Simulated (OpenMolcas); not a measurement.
**InH2O2 (SMILES [OH][In][OH]): UB98/ANO-R0 (DKH2, time step au 20)**

Wanted: a short trajectory of InH2O2. 

The results are computed with OpenMolcas 26.06.

3 further runs of the same task are left out: 1 that didn't finish, 2 set aside as unsound or not needed.

### 1 Starting point

InH2O2 has 5 atoms, charge 0, and is taken as a doublet. As SMILES, `[OH][In][OH]`. The shape comes from a force field and isn't a relaxed structure. This is one conformer, not always the lowest. The run starts from this shape.

Bond lengths: O1–In2 2.056 Å, In2–O3 1.704 Å, O1–H4 0.995 Å, O3–H5 0.977 Å. Angles: O1–In2–O3 122.1°, In2–O1–H4 69.1°, In2–O3–H5 99.1°.

### 2 Molecular dynamics at UB98/ANO-R0 (DKH2, time step au 20)

mol.inp reads:

```
>>> EXPORT MOLCAS_PRINT=2

&GATEWAY
 COORD
 5
 bohr
 O     -1.29710801    -0.69976558    -2.92113864
 In    -0.20068891    -1.58396844     0.69919867
 O      2.09173785     0.06840809     2.24291594
 H     -2.24593950     0.32692262    -1.66258104
 H      1.74648488     1.74913050     1.56318145
 BASIS=ANO-R0
 GROUP=NoSym
>>> EXPORT MOLCAS_MAXITER=30
>>> Do While

&SEWARD
 RELATIVISTIC=R02O02
 EXPERT

&SCF
 UHF
 SPIN=2
 KSDFT=HYB_GGA_XC_SB98_2C
 PRORBITALS=0

&ALASKA

&DYNAMIX
 VELVER
 DT=20
 VELO=0
 THER=0
>>> EndDo
```

On the command line:

```console
export MOLCAS_MEM=1860
pymolcas mol.inp > mol.log
```

Output:

```text
--- Start Module: gateway ---
[...]
--- Stop Module: gateway /rc=_RC_ALL_IS_WELL_ ---
[...]
 ###    WARNING:  EXPERT option is ON!                                       ###
 ###############################################################################
               SEWARD will generate:
[...]
      Basis functions           39
[...]
       Convergence after  17 Iterations
[...]
::    Total KS-DFT energy                           -6030.7379617604
[...]
      Total spin, S                                     0.5050593019
[...]
      Total electronic charge=   67.000000
      Total            charge=   -0.000000
[...]
      Dipole Moment (debye):
      Origin of the operator (angstrom)=   -0.0386   -0.6752    0.2466
                   X=  8.5547E-01               Y=  1.7754E+00               Z=  3.7679E-01           Total=  2.0065E+00
      Quadrupole Moment (debye*angstrom):
[...]
 *              Molecular gradients               *
 **************************************************
  Irreducible representation: a
 ------------------------------------------------------------------------------------------
                              X                       Y                       Z
 ------------------------------------------------------------------------------------------
  O1               -5.77055002328812E-02    5.27985899642758E-02    6.64144138758793E-02
  IN2               1.43459567529355E-01    2.08882068138362E-01    6.73015832947961E-02
  O3               -1.64604925932682E-01   -5.14261856129909E-02   -1.28631600417556E-01
  H4                1.03925713853326E-01   -9.44599010819003E-02   -1.63655041413837E-02
  H5               -2.50748552171469E-02   -1.15794571407762E-01    1.12811073882468E-02
 ------------------------------------------------------------------------------------------
[...]
 ###    WARNING:  EXPERT option is ON!                                       ###
 ###############################################################################
--- Stop Module: seward /rc=_RC_ALL_IS_WELL_ ---
[...]
 ###    WARNING:  EXPERT option is ON!                                       ###
 ###############################################################################
--- Stop Module: seward /rc=_RC_ALL_IS_WELL_ ---
[...]
 ###    WARNING:  EXPERT option is ON!                                       ###
 ###############################################################################
--- Stop Module: seward /rc=_RC_ALL_IS_WELL_ ---
[...]
 ###    WARNING:  EXPERT option is ON!                                       ###
 ###############################################################################
--- Stop Module: seward /rc=_RC_ALL_IS_WELL_ ---
[...]
 ###    WARNING:  EXPERT option is ON!                                       ###
 ###############################################################################
--- Stop Module: seward /rc=_RC_ALL_IS_WELL_ ---
[...]
--- Start Module: alaska ---
--- Stop Module: alaska /rc=_RC_ALL_IS_WELL_ ---
[...]
--- Start Module: dynamix ---
[...]
--- Stop Module: dynamix /rc=_RC_ALL_IS_WELL_ ---
[...]
```

Wall time 7.2 min (1 thread of Intel Xeon 6975P-C (Granite Rapids), shared host); peak memory 0.41 GiB.

Steps, from the record of the run:

```csv
step,potential energy change (eV)
0,0.0000
2,-0.4083
4,-1.2151
6,-1.8574
8,-2.2028
10,-2.3608
12,-2.4447
14,-2.5294
16,-2.6475
18,-2.8002
20,-2.9642
22,-3.0905
24,-3.1202
26,-3.0644
28,-3.0716
29,-3.1418
```

### 3 What came out

At UB98/ANO-R0 (DKH2, time step au 20):

| quantity | value |
| --- | --- |
| potential energy of the last frame | -6030.85342 Eh |
